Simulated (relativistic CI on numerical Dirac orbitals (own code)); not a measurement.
# Db LI (Db⁵⁰⁺): levels and lines, part 2 of 2

What are the lowest levels and the strongest lines of Db⁵⁰⁺? One CI run answers it; further runs change one setting each.

Calculated with an in-house relativistic CI code, version 2; Dirac-Coulomb-Breit CI, KLI orbitals optimised for each configuration. The steps go on from the part before.

## 3. Without configuration mixing

Settings of the run:

```ini
atom Db  Z=105  charge=50  electrons=55
nucleus A=268  rms_radius_fm=5.9599
hamiltonian dirac-coulomb  breit=on  qed=on  c_scale=1
orbitals kli  potential=per-configuration
slater_scale 1
correlation none
mixing off
configurations
  [Kr] 4d10 4f9
  [Kr] 4d9 4f10
  [Kr] 4d8 4f11
  [Kr] 4d10 4f8 5s
  [Ar] 3d10 4s2 4p5 4d10 4f10
  [Kr] 4d10 4f7 5s2
  [Kr] 4d10 4f8 5p
  [Kr] 4d10 4f8 5d
  [Ar] 3d10 4s 4p6 4d10 4f10
  [Ar] 3d10 4p6 4d10 4f11
  [Ar] 3d10 4s 4p5 4d10 4f11
  [Ar] 3d10 4p6 4d10 4f9 5s2
end
```

Main fields:

```text
{
  "status": "converged",
  "levels [i, E_cm, J2, conf, term, w_term, w_jj]": [
    [0, 0, 15, "4s2 4p6 4d10 4f9", "4I*", 0.3896, 0.9532],
    [1, 40842.202, 9, "4s2 4p6 4d10 4f9", "4F*", 0.3502, 0.9596],
    [2, 55801.478, 11, "4s2 4p6 4d10 4f9", "4G*", 0.3978, 0.9282],
    [3, 73365.229, 3, "4s2 4p6 4d10 4f9", "2P*", 0.2739, 0.9694],
    [4, 125041.75, 5, "4s2 4p6 4d10 4f9", "2D*", 0.2855, 0.9133],
    [5, 145264.34, 7, "4s2 4p6 4d10 4f9", "2F*", 0.3042, 0.8309],
    [6, 198435.96, 13, "4s2 4p6 4d10 4f9", "6H*", 0.5415, 0.9507],
    [7, 209260.58, 15, "4s2 4p6 4d10 4f9", "6H*", 0.4036, 0.933],
    [8, 226709.26, 11, "4s2 4p6 4d10 4f9", "6F*", 0.3982, 0.9368],
    [9, 233770.43, 7, "4s2 4p6 4d10 4f9", "4F*", 0.3328, 0.9671],
    [10, 237013.65, 9, "4s2 4p6 4d10 4f9", "6F*", 0.2635, 0.943],
    [11, 243177.25, 17, "4s2 4p6 4d10 4f9", "4K*", 0.4627, 0.9968],
    "... 388 more rows left out ..."
  ],
  "n_levels_all": 9660,
  "total_energy [Ha]": -37997.08889,
  "configurations [conf, odd, states, E_av_cm, breit_Ha, qed_Ha, corr_Ha]": [
    ["4s2 4p6 4d10 4f9", 1, 2002, 607018, 60.58, 44.31, "-"],
    ["4s2 4p6 4d9 4f10", 0, 10010, 4.41795e+06, 60.5, 44.3, "-"],
    ["4s2 4p6 4d8 4f11", 1, 16380, 8.26064e+06, 60.42, 44.3, "-"],
    ["4s2 4p6 4d10 4f8 5s", 0, 6006, 4.2997e+06, 60.64, 44.39, "-"],
    ["4s2 4p5 4d10 4f10", 1, 6006, 9.04291e+06, 60.36, 44.26, "-"],
    ["4s2 4p6 4d10 4f7 5s2", 1, 3432, 8.13088e+06, 60.7, 44.47, "-"],
    ["4s2 4p6 4d10 4f8 5p", 1, 18018, 6.20523e+06, 60.64, 44.33, "-"],
    ["4s2 4p6 4d10 4f8 5d", 0, 30030, 8.14942e+06, 60.59, 44.31, "-"],
    ["4s 4p6 4d10 4f10", 0, 2002, 1.37084e+07, 60.37, 44.1, "-"],
    ["4p6 4d10 4f11", 1, 364, 2.68457e+07, 60.17, 43.9, "-"],
    ["4s 4p5 4d10 4f11", 0, 4368, 2.2099e+07, 60.15, 44.06, "-"],
    ["4p6 4d10 4f9 5s2", 1, 2002, 3.44033e+07, 60.28, 44.06, "-"]
  ]
}
```

Wall time 21 s (1 thread, shared host).

How the levels moved (cm⁻¹, from the main run's lowest level):

| level | main run | shift |
| --- | --- | --- |
| 4f9 [4f7/2^3] J=9/2° | 36896 | +3946.5 |
| 4f9 [4f7/2^3] J=11/2° | 52497 | +3304.0 |
| 4f9 [4f7/2^3] J=3/2° | 68449 | +4916.2 |
| 4f9 [4f7/2^3] J=5/2° | 117764 | +7277.4 |
| 4f9 [4f7/2^3] J=7/2° | 138755 | +6509.6 |
| 4f9 [4f5/2^5 4f7/2^4] J=13/2° | 199002 | -565.9 |
| 4f9 [4f5/2^5 4f7/2^4] J=15/2° | 210762 | -1501.2 |
| 4f9 [4f5/2^5 4f7/2^4] J=11/2° | 225795 | +914.4 |
| 4f9 [4f5/2^5 4f7/2^4] J=7/2° | 231019 | +2751.0 |
| 4f9 [4f5/2^5 4f7/2^4] J=9/2° | 235309 | +1704.2 |
| 4f9 [4f5/2^5 4f7/2^4] J=17/2° | 245353 | -2176.2 |
| 4f9 [4f5/2^5 4f7/2^4] J=1/2° | 251733 | +3122.6 |

## 4. The first 3 configurations alone

Settings of the run:

```ini
atom Db  Z=105  charge=50  electrons=55
nucleus A=268  rms_radius_fm=5.9599
hamiltonian dirac-coulomb  breit=on  qed=on  c_scale=1
orbitals kli  potential=per-configuration
slater_scale 1
correlation none
mixing on
configurations
  [Kr] 4d10 4f9
  [Kr] 4d9 4f10
  [Kr] 4d8 4f11
end
```

Main fields:

```text
{
  "status": "converged",
  "levels [i, E_cm, J2, conf, term, w_term, w_jj]": [
    [0, 0, 15, "4d10 4f9", "4I*", 0.3906, 0.9526],
    [1, 38544.929, 9, "4d10 4f9", "4F*", 0.3508, 0.9585],
    [2, 53740.33, 11, "4d10 4f9", "4G*", 0.3987, 0.9279],
    [3, 69581.849, 3, "4d10 4f9", "2P*", 0.2753, 0.968],
    [4, 120631.41, 5, "4d10 4f9", "2D*", 0.2873, 0.9127],
    [5, 139759.42, 7, "4d10 4f9", "2F*", 0.3066, 0.8364],
    [6, 198887.35, 13, "4d10 4f9", "6H*", 0.5388, 0.9505],
    [7, 210490.55, 15, "4d10 4f9", "6H*", 0.4046, 0.9316],
    [8, 226347.24, 11, "4d10 4f9", "6F*", 0.3972, 0.9369],
    [9, 232189.91, 7, "4d10 4f9", "4F*", 0.3358, 0.9665],
    [10, 235859.23, 9, "4d10 4f9", "6F*", 0.2618, 0.9429],
    [11, 245317.89, 17, "4d10 4f9", "4K*", 0.465, 0.9961],
    [12, 252338.43, 1, "4d10 4f9", "4D*", 0.5278, 0.9726],
    [13, 252900.47, 21, "4d10 4f9", "4M*", 0.5401, 0.98],
    [14, 255080.24, 19, "4d10 4f9", "4L*", 0.4878, 0.9878],
    [15, 258710.76, 5, "4d10 4f9", "4D*", 0.4274, 0.9517],
    "... 384 more rows left out ..."
  ],
  "n_levels_all": 2803,
  "total_energy [Ha]": -37997.129143,
  "configurations [conf, odd, states, E_av_cm, breit_Ha, qed_Ha, corr_Ha]": [
    ["4d10 4f9", 1, 2002, 615852, 60.58, 44.31, "-"],
    ["4d9 4f10", 0, 10010, 4.42679e+06, 60.5, 44.3, "-"],
    ["4d8 4f11", 1, 16380, 8.26947e+06, 60.42, 44.3, "-"]
  ]
}
```

Run time: 4.1 s. Hardware: 1 thread, shared host.

How the levels moved (cm⁻¹, from the main run's lowest level):

| level | main run | shift |
| --- | --- | --- |
| 4f9 [4f7/2^3] J=9/2° | 36896 | +1649.2 |
| 4f9 [4f7/2^3] J=11/2° | 52497 | +1242.8 |
| 4f9 [4f7/2^3] J=3/2° | 68449 | +1132.8 |
| 4f9 [4f7/2^3] J=5/2° | 117764 | +2867.1 |
| 4f9 [4f7/2^3] J=7/2° | 138755 | +1004.7 |
| 4f9 [4f5/2^5 4f7/2^4] J=13/2° | 199002 | -114.5 |
| 4f9 [4f5/2^5 4f7/2^4] J=15/2° | 210762 | -271.3 |
| 4f9 [4f5/2^5 4f7/2^4] J=11/2° | 225795 | +552.4 |
| 4f9 [4f5/2^5 4f7/2^4] J=7/2° | 231019 | +1170.5 |
| 4f9 [4f5/2^5 4f7/2^4] J=9/2° | 235309 | +549.8 |
| 4f9 [4f5/2^5 4f7/2^4] J=17/2° | 245353 | -35.5 |
| 4f9 [4f5/2^5 4f7/2^4] J=1/2° | 251733 | +605.9 |

## 5. The runs side by side

What follows sums up all 2 parts.

| run | time | mean size of shift, levels followed (cm⁻¹) | lowest level | ionisation energy (eV) |
| --- | --- | --- | --- | --- |
| main run | 21 s | 0 | 4f9 [4f7/2^3] J=15/2° | 2770.9 |
| without configuration mixing | 21 s | 3224 | 4f9 [4f7/2^3] J=15/2° | - |
| the first 3 configurations alone | 4.1 s | 933 | 4f9 [4f7/2^3] J=15/2° | - |

## 6. What came out

```
                                                                         quantity                                                 value
                                                                     lowest level                                 4f9 [4f7/2^3] J=15/2°
                                                                 first excitation                      4f9 [4f7/2^3] J=9/2°, 36896 cm⁻¹
                                                 lowest level of the other parity          4d9 4f10 [4d5/2^5 4f7/2^4] J=21/2, 424.30 eV
                                                              levels in the model                                                  9660
fastest E1 line (by rate) to the lowest level among the lowest 400 of 9660 levels  2.607 nm, from 4d9 4f10 [4d5/2^5 4f7/2^4] J=13/2 (v)
                                                                ionisation energy                                             2770.9 eV
```

In words: The lowest level is 4f9 [4f7/2^3] J=15/2°, 39 % pure in LS and 95 % in jj coupling; over the low levels the means are 40 and 95 %, so jj coupling describes them better. The largest mover is «without configuration mixing» (3224 cm⁻¹ on average). The first configuration was taken from a lighter ion with as many electrons. Lifetimes count radiative decay inside the model alone.
